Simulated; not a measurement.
Born–Oppenheimer molecular dynamics of a periodic cell of 15 atoms, V$_{2}$Cu$_{5}$Te$_{6}$Se$_{2}$ (host VCu3Te3Se, host structure R3m, one Cu atom removed), cell charge -1. It starts from an unrelaxed structure (largest force component 1.42 eV/Å).

Theory: DFT PBE, scalar-relativistic, plane waves, PAW. Settings: cutoff 420 eV, k mesh 1x1x1, fermi-dirac smearing 0.05 eV, no spin polarisation.

* ensemble: NVT, Nosé–Hoover chain
* time step: 3 fs
* steps asked: 100
* set temperature: 500 K
* thermostat: time constant 50 fs, chain length 5
* seed: 984075

Frames 15 fs apart, positions in Å, forces in eV/Å.

Velocities at 60.0 fs (Å/ps):

```
V -1.84 -1.20 0.44
Cu -1.79 3.23 0.35
Cu -0.43 -0.45 -1.78
Cu 2.15 0.59 0.60
Te -0.17 4.60 0.81
Te 3.85 -4.68 -0.10
Te 0.55 0.73 1.47
Se 0.91 0.88 -2.57
V -0.81 0.31 -4.41
Cu -0.79 -0.73 1.92
Cu -1.16 0.43 0.33
Te 0.35 0.75 1.57
Te 1.62 1.15 -1.02
Te -4.09 -3.71 1.57
Se -0.98 -0.90 -2.98
```

```xyz
15
Lattice="-4.1234 -2.3806 6.9080 4.1234 -2.3806 6.9080 0.0000 4.7613 6.9080" Properties=species:S:1:pos:R:3:forces:R:3 time_fs=60.0 energy_less_start_eV=0.161 T=508
V 0.071 0.048 0.054 0.82 0.38 0.12
Cu -1.977 -1.211 8.761 -0.81 0.68 -0.47
Cu 2.026 -1.223 8.537 0.20 -0.31 0.18
Cu 0.093 2.517 8.534 0.00 -0.28 0.85
Te 0.006 2.516 6.109 -0.54 -0.75 -0.36
Te 2.162 -1.373 6.025 -0.81 -0.07 -0.12
Te -2.014 -1.079 6.150 0.13 -0.35 -0.02
Se 0.081 0.045 2.354 -0.37 -0.03 0.30
V -0.074 0.021 10.379 -0.78 -0.57 -0.05
Cu -2.119 1.014 11.986 0.43 0.76 0.60
Cu -0.009 -2.532 12.112 0.12 0.99 0.03
Te -0.032 -2.396 9.581 0.24 -0.37 -0.06
Te -2.076 1.345 9.599 0.02 -0.30 -1.24
Te 1.960 1.012 9.590 0.77 0.95 -0.17
Se -0.119 0.086 12.627 0.58 -0.74 0.39
15
Lattice="-4.1234 -2.3806 6.9080 4.1234 -2.3806 6.9080 0.0000 4.7613 6.9080" Properties=species:S:1:pos:R:3:forces:R:3 time_fs=75.0 energy_less_start_eV=0.353 T=473
V 0.069 0.042 0.064 1.71 0.87 0.16
Cu -2.017 -1.151 8.758 -0.39 0.32 -0.42
Cu 2.022 -1.236 8.513 0.18 -0.37 0.21
Cu 0.126 2.521 8.558 -0.07 -0.30 0.66
Te -0.002 2.578 6.118 -0.71 -1.76 -0.51
Te 2.211 -1.445 6.021 -1.78 0.36 -0.56
Te -2.004 -1.071 6.173 0.09 -0.25 -0.20
Se 0.089 0.058 2.322 -0.50 -0.04 1.08
V -0.108 0.011 10.317 -1.08 -0.80 0.93
Cu -2.123 1.018 12.023 0.61 0.92 0.08
Cu -0.024 -2.508 12.118 0.29 0.96 0.13
Te -0.026 -2.389 9.603 -0.24 -0.61 -0.54
Te -2.052 1.361 9.573 -0.49 -0.07 -0.97
Te 1.907 0.964 9.612 1.79 1.49 -0.43
Se -0.126 0.061 12.586 0.58 -0.71 0.38
15
Lattice="-4.1234 -2.3806 6.9080 4.1234 -2.3806 6.9080 0.0000 4.7613 6.9080" Properties=species:S:1:pos:R:3:forces:R:3 time_fs=90.0 energy_less_start_eV=0.271 T=629
V 0.137 0.071 0.081 0.86 0.46 -0.11
Cu -2.075 -1.074 8.740 -0.09 -0.17 -0.29
Cu 2.025 -1.263 8.494 0.17 -0.21 0.20
Cu 0.159 2.515 8.607 -0.10 -0.23 0.22
Te -0.022 2.615 6.119 -0.39 -1.77 -0.31
Te 2.235 -1.517 6.007 -1.52 0.61 -0.56
Te -1.992 -1.066 6.193 0.46 0.08 -0.54
Se 0.084 0.071 2.317 -0.44 0.01 1.48
V -0.187 -0.033 10.288 0.22 -0.18 1.07
Cu -2.105 1.053 12.067 0.53 0.82 -0.17
Cu -0.030 -2.447 12.129 0.15 0.65 0.24
Te -0.023 -2.391 9.619 -0.66 -0.94 -0.92
Te -2.034 1.377 9.527 -0.98 0.22 -0.57
Te 1.878 0.938 9.629 1.46 1.15 -0.28
Se -0.117 0.015 12.553 0.34 -0.49 0.56
15
Lattice="-4.1234 -2.3806 6.9080 4.1234 -2.3806 6.9080 0.0000 4.7613 6.9080" Properties=species:S:1:pos:R:3:forces:R:3 time_fs=105.0 energy_less_start_eV=0.295 T=746
V 0.245 0.121 0.096 -1.42 -0.80 -0.13
Cu -2.142 -0.994 8.710 0.06 -0.60 -0.03
Cu 2.034 -1.300 8.480 0.14 0.02 0.15
Cu 0.192 2.500 8.669 -0.16 -0.06 -0.23
Te -0.052 2.626 6.114 0.38 -0.94 0.07
Te 2.236 -1.587 5.982 -0.44 0.77 -0.18
Te -1.970 -1.058 6.207 1.24 0.63 -1.00
Se 0.066 0.086 2.352 -0.17 0.11 1.00
V -0.266 -0.089 10.300 1.47 0.63 0.37
Cu -2.068 1.121 12.111 0.19 0.46 -0.19
Cu -0.032 -2.359 12.150 -0.10 -0.19 0.16
Te -0.031 -2.410 9.620 -0.85 -1.03 -0.99
Te -2.031 1.398 9.466 -0.99 0.35 -0.03
Te 1.872 0.928 9.643 0.68 0.41 -0.01
Se -0.097 -0.050 12.533 -0.02 0.23 1.02
15
Lattice="-4.1234 -2.3806 6.9080 4.1234 -2.3806 6.9080 0.0000 4.7613 6.9080" Properties=species:S:1:pos:R:3:forces:R:3 time_fs=120.0 energy_less_start_eV=0.585 T=645
V 0.304 0.142 0.107 -2.50 -1.40 0.05
Cu -2.213 -0.928 8.677 0.20 -0.80 0.22
Cu 2.048 -1.340 8.470 0.05 0.12 0.12
Cu 0.222 2.483 8.729 -0.35 0.16 -0.52
Te -0.077 2.621 6.111 1.08 -0.26 0.34
Te 2.229 -1.648 5.953 0.26 0.93 0.18
Te -1.925 -1.040 6.204 1.23 0.72 -1.05
Se 0.043 0.105 2.417 0.09 0.15 0.12
V -0.291 -0.124 10.329 1.46 0.89 -0.56
Cu -2.021 1.210 12.152 -0.09 0.05 -0.16
Cu -0.037 -2.273 12.176 -0.19 -1.64 -0.16
Te -0.055 -2.448 9.604 -0.84 -0.56 -0.68
Te -2.045 1.427 9.401 -0.46 0.21 0.57
Te 1.878 0.926 9.657 0.36 -0.13 0.17
Se -0.077 -0.112 12.540 -0.32 1.56 1.35
15
Lattice="-4.1234 -2.3806 6.9080 4.1234 -2.3806 6.9080 0.0000 4.7613 6.9080" Properties=species:S:1:pos:R:3:forces:R:3 time_fs=135.0 energy_less_start_eV=0.645 T=619
V 0.266 0.109 0.119 -1.24 -0.55 0.01
Cu -2.278 -0.889 8.650 0.34 -0.85 0.20
Cu 2.064 -1.376 8.465 -0.09 0.13 0.13
Cu 0.240 2.470 8.772 -0.56 0.29 -0.63
Te -0.085 2.611 6.113 1.39 -0.14 0.44
Te 2.225 -1.695 5.926 0.30 1.01 0.34
Te -1.861 -1.011 6.184 -0.05 0.09 -0.39
Se 0.020 0.128 2.487 0.14 0.02 -0.53
V -0.257 -0.124 10.338 0.66 0.54 -0.64
Cu -1.975 1.303 12.188 -0.19 -0.28 -0.18
Cu -0.048 -2.239 12.198 -0.12 -2.38 -0.45
Te -0.093 -2.496 9.576 -0.71 0.24 -0.24
Te -2.067 1.460 9.343 0.14 -0.01 0.99
Te 1.891 0.921 9.675 0.48 -0.34 0.17
Se -0.065 -0.133 12.583 -0.50 2.24 0.80
15
Lattice="-4.1234 -2.3806 6.9080 4.1234 -2.3806 6.9080 0.0000 4.7613 6.9080" Properties=species:S:1:pos:R:3:forces:R:3 time_fs=150.0 energy_less_start_eV=0.685 T=580
V 0.177 0.054 0.133 0.49 0.50 0.18
Cu -2.331 -0.878 8.629 0.48 -0.73 0.04
Cu 2.077 -1.408 8.464 -0.26 0.12 0.14
Cu 0.240 2.466 8.794 -0.58 0.26 -0.60
Te -0.069 2.598 6.122 1.38 -0.42 0.40
Te 2.225 -1.724 5.904 -0.12 1.02 0.28
Te -1.797 -0.979 6.158 -1.08 -0.28 0.23
Se 0.002 0.152 2.543 0.05 -0.18 -0.89
V -0.196 -0.102 10.322 -0.48 -0.06 0.04
Cu -1.936 1.386 12.217 -0.20 -0.52 -0.22
Cu -0.063 -2.280 12.206 0.01 -1.31 -0.42
Te -0.143 -2.540 9.544 -0.53 0.95 0.13
Te -2.086 1.493 9.303 0.58 -0.30 1.16
Te 1.913 0.912 9.694 0.80 -0.21 -0.03
Se -0.066 -0.097 12.646 -0.55 1.15 -0.45
15
Lattice="-4.1234 -2.3806 6.9080 4.1234 -2.3806 6.9080 0.0000 4.7613 6.9080" Properties=species:S:1:pos:R:3:forces:R:3 time_fs=165.0 energy_less_start_eV=0.914 T=436
V 0.108 0.018 0.154 1.45 0.91 0.24
Cu -2.367 -0.891 8.611 0.64 -0.46 -0.05
Cu 2.081 -1.435 8.468 -0.43 0.17 0.13
Cu 0.220 2.471 8.796 -0.35 0.10 -0.46
Te -0.031 2.578 6.138 1.28 -0.51 0.40
Te 2.224 -1.736 5.887 -0.51 0.89 0.20
Te -1.752 -0.953 6.136 -1.51 -0.25 0.54
Se -0.015 0.170 2.575 -0.04 -0.34 -0.98
V -0.155 -0.082 10.308 -1.19 -0.35 0.56
Cu -1.904 1.451 12.239 -0.25 -0.67 -0.27
Cu -0.077 -2.366 12.199 0.16 -0.14 -0.28
Te -0.201 -2.567 9.515 -0.37 1.35 0.36
Te -2.096 1.520 9.282 0.77 -0.60 1.18
Te 1.947 0.899 9.714 0.80 -0.06 -0.22
Se -0.082 -0.030 12.696 -0.47 -0.04 -1.36
15
Lattice="-4.1234 -2.3806 6.9080 4.1234 -2.3806 6.9080 0.0000 4.7613 6.9080" Properties=species:S:1:pos:R:3:forces:R:3 time_fs=180.0 energy_less_start_eV=0.938 T=418
V 0.097 0.020 0.183 1.31 0.65 -0.26
Cu -2.381 -0.920 8.591 0.78 -0.13 0.04
Cu 2.071 -1.456 8.476 -0.53 0.26 0.06
Cu 0.190 2.479 8.783 0.03 -0.07 -0.30
Te 0.028 2.551 6.160 1.20 -0.09 0.51
Te 2.214 -1.733 5.874 -0.39 0.56 0.40
Te -1.732 -0.930 6.123 -1.64 -0.10 0.65
Se -0.033 0.179 2.579 -0.05 -0.42 -0.86
V -0.162 -0.075 10.316 -0.84 -0.09 0.50
Cu -1.882 1.492 12.251 -0.42 -0.67 -0.34
Cu -0.086 -2.457 12.183 0.29 0.39 -0.22
Te -0.264 -2.571 9.493 -0.27 1.42 0.48
Te -2.093 1.536 9.281 0.71 -0.82 1.14
Te 1.993 0.885 9.729 0.08 -0.22 -0.21
Se -0.111 0.036 12.710 -0.26 -0.67 -1.58
15
Lattice="-4.1234 -2.3806 6.9080 4.1234 -2.3806 6.9080 0.0000 4.7613 6.9080" Properties=species:S:1:pos:R:3:forces:R:3 time_fs=195.0 energy_less_start_eV=0.729 T=541
V 0.140 0.048 0.200 0.44 0.12 -0.93
Cu -2.368 -0.953 8.573 0.83 0.18 0.31
Cu 2.042 -1.468 8.486 -0.51 0.34 -0.04
Cu 0.160 2.485 8.759 0.40 -0.14 -0.13
Te 0.108 2.522 6.192 1.09 0.42 0.54
Te 2.198 -1.721 5.868 0.04 0.17 0.70
Te -1.740 -0.909 6.121 -1.60 -0.01 0.54
Se -0.052 0.177 2.560 0.04 -0.38 -0.66
V -0.202 -0.072 10.344 0.03 0.30 -0.03
Cu -1.874 1.510 12.252 -0.67 -0.45 -0.42
Cu -0.085 -2.535 12.159 0.34 0.57 -0.21
Te -0.332 -2.552 9.478 -0.17 1.25 0.50
Te -2.078 1.539 9.300 0.45 -0.88 1.06
Te 2.041 0.867 9.741 -0.78 -0.48 -0.09
Se -0.146 0.084 12.682 0.08 -1.01 -1.15
15
Lattice="-4.1234 -2.3806 6.9080 4.1234 -2.3806 6.9080 0.0000 4.7613 6.9080" Properties=species:S:1:pos:R:3:forces:R:3 time_fs=210.0 energy_less_start_eV=0.441 T=698
V 0.201 0.082 0.180 -0.47 -0.31 -1.00
Cu -2.328 -0.981 8.566 0.63 0.39 0.62
Cu 1.997 -1.469 8.494 -0.37 0.37 -0.10
Cu 0.143 2.486 8.730 0.61 -0.10 0.13
Te 0.207 2.499 6.232 0.91 0.60 0.28
Te 2.183 -1.705 5.874 0.36 -0.07 0.78
Te -1.775 -0.889 6.127 -1.36 0.05 0.23
Se -0.070 0.164 2.522 0.17 -0.27 -0.58
V -0.242 -0.056 10.369 0.69 0.39 -0.84
Cu -1.888 1.514 12.238 -0.79 -0.13 -0.47
Cu -0.073 -2.595 12.128 0.26 0.63 -0.21
Te -0.403 -2.511 9.472 0.04 0.84 0.47
Te -2.055 1.527 9.337 0.10 -0.68 0.89
Te 2.076 0.841 9.752 -1.20 -0.57 -0.02
Se -0.179 0.105 12.623 0.43 -1.13 -0.18
15
Lattice="-4.1234 -2.3806 6.9080 4.1234 -2.3806 6.9080 0.0000 4.7613 6.9080" Properties=species:S:1:pos:R:3:forces:R:3 time_fs=225.0 energy_less_start_eV=0.142 T=808
V 0.243 0.103 0.121 -1.00 -0.46 -0.27
Cu -2.268 -0.995 8.578 0.03 0.56 0.61
Cu 1.940 -1.458 8.500 -0.21 0.31 -0.09
Cu 0.147 2.485 8.707 0.60 -0.02 0.46
Te 0.320 2.487 6.276 0.61 0.31 -0.20
Te 2.174 -1.691 5.892 0.42 -0.14 0.56
Te -1.832 -0.868 6.137 -0.89 0.13 -0.17
Se -0.083 0.145 2.469 0.26 -0.11 -0.61
V -0.255 -0.026 10.359 0.97 0.11 -1.20
Cu -1.928 1.513 12.208 -0.47 0.05 -0.52
Cu -0.053 -2.633 12.090 0.03 0.67 -0.19
Te -0.472 -2.458 9.473 0.49 0.17 0.43
Te -2.031 1.504 9.388 -0.29 -0.18 0.52
Te 2.091 0.806 9.761 -1.09 -0.41 -0.05
Se -0.200 0.096 12.560 0.55 -0.98 0.71
```

Of the whole run (300 fs, mean temperature of the second half 591 K): The conserved energy stayed within 0.16 meV per atom of its start (net change 0.035 meV per atom), so the integration is sound. The mean temperature of the second half is 18 % above the set value. A run of 0.3 ps of so small a system gives no equilibrium averages. Limits of this set-up: coarse k mesh, magnetic elements without spin, charged cell in a uniform background, uncorrected.

Run time: 6.8 min on 1 thread of Arm Neoverse V2, on a shared host, peak memory 0.65 GiB.
